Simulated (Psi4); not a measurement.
**CH3BF3Ge+ (SMILES [CH3][Ge+]([F])[B](F)F): PBE/aug-cc-pVDZ (density fitting with def2-universal-jkfit, sweep point 4)**

Aim: the vertical ionisation energy of CH3BF3Ge+ at PBE/aug-cc-pVDZ (density fitting with def2-universal-jkfit, sweep point 4), from 2 runs. 

The calculation is run with Psi4 1.11.

### Step 1. The structure to begin with

CH3BF3Ge+: 9 atoms, total charge +1, spin state singlet. SMILES: `[CH3][Ge+]([F])[B](F)F`. Geometry: a GFN2-xTB relaxation, a rough one for these elements and not checked as a minimum.

Bond lengths: C1–Ge2 2.003 Å, Ge2–F3 1.729 Å, Ge2–B4 2.228 Å, B4–F5 1.274 Å, B4–F6 1.276 Å, C1–H7 1.092 Å, C1–H8 1.097 Å, C1–H9 1.097 Å. Some angles: C1–Ge2–F3 103.8°, C1–Ge2–B4 154.9°, F3–Ge2–B4 101.3°, Ge2–B4–F5 115.3°, Ge2–B4–F6 119.5°, F5–B4–F6 125.2°, Ge2–C1–H7 111.8°, Ge2–C1–H8 107.1°, Ge2–C1–H9 107.2°, H7–C1–H8 110.9°.

### Step 2. The energy at PBE/aug-cc-pVDZ (density fitting with def2-universal-jkfit, sweep point 4)

Contents of job.dat:

```
memory 1600 MB

molecule mol {
  1 1
  C     -1.827570    -0.232630    -0.019740
  Ge     0.127990     0.202360    -0.000590
  F      0.165210     1.931220    -0.020140
  B      2.303130    -0.280720     0.029180
  F      3.084040     0.724700     0.087070
  F      2.676590    -1.500590    -0.012720
  H     -2.003290    -1.308940    -0.075000
  H     -2.263930     0.280640    -0.885140
  H     -2.262170     0.183950     0.897070
  symmetry c1
}

set globals {
  basis                aug-cc-pVDZ
  puream               true
  scf_type             df
  dft_radial_points    99
  dft_spherical_points 590
  df_basis_scf         def2-universal-jkfit
}

energy("pbe")
print_variables()
```

Command:

```bash
$ psi4 job.dat job.out -n 1
```

job.out:

```text
[...]
  Running in c1 symmetry.
[...]
  Nuclear repulsion =  431.116058451647575
[...]
  Multiplicity = 1
[...]
  Nalpha       = 36
  Nbeta        = 36
[...]
    Number of basis functions: 178
[...]
   @DF-RKS iter   1: -2439.66968865329409   -2.84716e+00   7.76943e-03 ADIIS/DIIS
[...]
   @DF-RKS iter  10: -2440.45064711426630   -1.71546e-07   6.25768e-07 DIIS
[...]
    Orbital Energies [Eh]
    ---------------------
    Doubly Occupied:
       1A   -397.393647     2A    -49.498510     3A    -44.115945
       4A    -44.112677     5A    -44.111119     6A    -24.523814
       7A    -24.523405     8A    -24.481546     9A    -10.126535
      10A     -6.865670    11A     -6.283861    12A     -4.506244
      13A     -4.497334    14A     -4.490816    15A     -1.411804
      16A     -1.402627    17A     -1.397825    18A     -1.396588
      19A     -1.391657    20A     -1.372043    21A     -1.349780
      22A     -1.262946    23A     -0.855378    24A     -0.742455
      25A     -0.713181    26A     -0.701599    27A     -0.658616
      28A     -0.650752    29A     -0.600276    30A     -0.587693
      31A     -0.585205    32A     -0.583921    33A     -0.570577
      34A     -0.562392    35A     -0.554945    36A     -0.494136
[...]
  @DF-RKS Final Energy: -2440.45064711426630
   => Energetics <=
    Nuclear Repulsion Energy =            431.1160584516475751
    One-Electron Energy =               -4239.8837319024041790
    Two-Electron Energy =                1488.3190084874856893
    DFT Exchange-Correlation Energy =    -120.0019821509952607
    Empirical Dispersion Energy =           0.0000000000000000
    VV10 Nonlocal Energy =                  0.0000000000000000
    Total Energy =                      -2440.4506471142663031
[...]
 Multipole Moments:
 ------------------------------------------------------------------------------------
     Multipole            Electronic (a.u.)      Nuclear  (a.u.)        Total (a.u.)
 ------------------------------------------------------------------------------------
 L = 1.  Multiply by 2.5417464519 to convert [e a0] to [Debye]
 Dipole X            :          5.9443039           -7.2708893           -1.3265854
 Dipole Y            :          0.5091399           -1.5216615           -1.0125215
 Dipole Z            :          0.0658242           -0.0661785           -0.0003543
 Magnitude           :                                                    1.6688405
[...]
```

Wall time 84 s (1 thread of Intel Xeon Platinum 8259CL at 2.50GHz (Skylake/Cascade Lake), shared host); peak memory 1.2 GiB.

### Step 3. Doublet [CH3BF3Ge]2+, same level

Contents of input.inp:

```
memory 1.6 GB

molecule system {
  2 2
  C     -1.827570    -0.232630    -0.019740
  Ge     0.127990     0.202360    -0.000590
  F      0.165210     1.931220    -0.020140
  B      2.303130    -0.280720     0.029180
  F      3.084040     0.724700     0.087070
  F      2.676590    -1.500590    -0.012720
  H     -2.003290    -1.308940    -0.075000
  H     -2.263930     0.280640    -0.885140
  H     -2.262170     0.183950     0.897070
  units angstrom
  symmetry c1
}

set globals {
  reference uks
  puream true
  scf_type df
  dft_radial_points 99
  dft_spherical_points 590
  maxiter 100
  df_basis_scf def2-universal-jkfit
}

e_tot = energy("pbe/aug-cc-pVDZ")
print_variables()
```

Command:

```bash
$ psi4 input.inp input.out -n 1
```

input.out:

```text
[...]
  Running in c1 symmetry.
[...]
  Nuclear repulsion =  431.116058451647575
[...]
  Multiplicity = 2
[...]
  Nalpha       = 36
  Nbeta        = 35
[...]
    Number of basis functions: 178
[...]
   @DF-UKS iter   1: -2438.88290177461931   -2.06037e+00   8.48916e-03 ADIIS/DIIS
[...]
   @DF-UKS iter  13: -2439.84246946332905   -8.63565e-08   5.57505e-07 DIIS
[...]
   @S^2 Observed:                7.527604475E-01
[...]
    Orbital Energies [Eh]
    ---------------------
    Alpha Occupied:
       1A   -397.659199     2A    -49.762632     3A    -44.379675
       4A    -44.376727     5A    -44.376405     6A    -24.752762
       7A    -24.751519     8A    -24.740703     9A    -10.372825
      10A     -7.107330    11A     -6.547891    12A     -4.768004
      13A     -4.759790    14A     -4.758767    15A     -1.671662
      16A     -1.663609    17A     -1.663316    18A     -1.662635
      19A     -1.657417    20A     -1.592510    21A     -1.571100
      22A     -1.513661    23A     -1.095203    24A     -0.979102
      25A     -0.939083    26A     -0.919815    27A     -0.882489
      28A     -0.872045    29A     -0.825480    30A     -0.817964
      31A     -0.813759    32A     -0.811987    33A     -0.801042
      34A     -0.794085    35A     -0.789797    36A     -0.750366
[...]
  @DF-UKS Final Energy: -2439.84246946332905
   => Energetics <=
    Nuclear Repulsion Energy =            431.1160584516475751
    One-Electron Energy =               -4222.1900742563075255
    Two-Electron Energy =                1470.8463571265331211
    DFT Exchange-Correlation Energy =    -119.6148107852016835
    Empirical Dispersion Energy =           0.0000000000000000
    VV10 Nonlocal Energy =                  0.0000000000000000
    Total Energy =                      -2439.8424694633290528
[...]
 Multipole Moments:
 ------------------------------------------------------------------------------------
     Multipole            Electronic (a.u.)      Nuclear  (a.u.)        Total (a.u.)
 ------------------------------------------------------------------------------------
 L = 1.  Multiply by 2.5417464519 to convert [e a0] to [Debye]
 Dipole X            :          5.1119140           -7.2708893           -2.1589753
 Dipole Y            :          0.3453445           -1.5216615           -1.1763170
 Dipole Z            :          0.0580032           -0.0661785           -0.0081752
 Magnitude           :                                                    2.4586506
[...]
```

Wall time 2.4 min (1 thread of Intel Xeon Platinum 8259CL at 2.50GHz (Skylake/Cascade Lake), shared host); peak memory 1.2 GiB.

### Step 4. Results

Level: PBE/aug-cc-pVDZ (density fitting with def2-universal-jkfit, sweep point 4).

| quantity | value |
| --- | --- |
| singlet CH3BF3Ge+: total energy | -2440.45065 Eh |
| singlet CH3BF3Ge+: HOMO energy | -13.45 eV |
| singlet CH3BF3Ge+: LUMO energy | -9.89 eV |
| singlet CH3BF3Ge+: HOMO–LUMO gap | 3.56 eV |
| doublet [CH3BF3Ge]2+: total energy | -2439.84247 Eh |
| doublet [CH3BF3Ge]2+: HOMO energy (highest over α and β) | -20.42 eV |
| doublet [CH3BF3Ge]2+: LUMO energy (lowest over α and β) | -19.64 eV |
| doublet [CH3BF3Ge]2+: ⟨S²⟩ | 0.753 |
| vertical ionisation energy (to the doublet dication) | 16.549 eV |

In words: Removing an electron at fixed nuclei costs 16.55 eV (1597 kJ/mol). The negative HOMO energy of the first species, 13.45 eV, lies 3.10 eV below that difference.
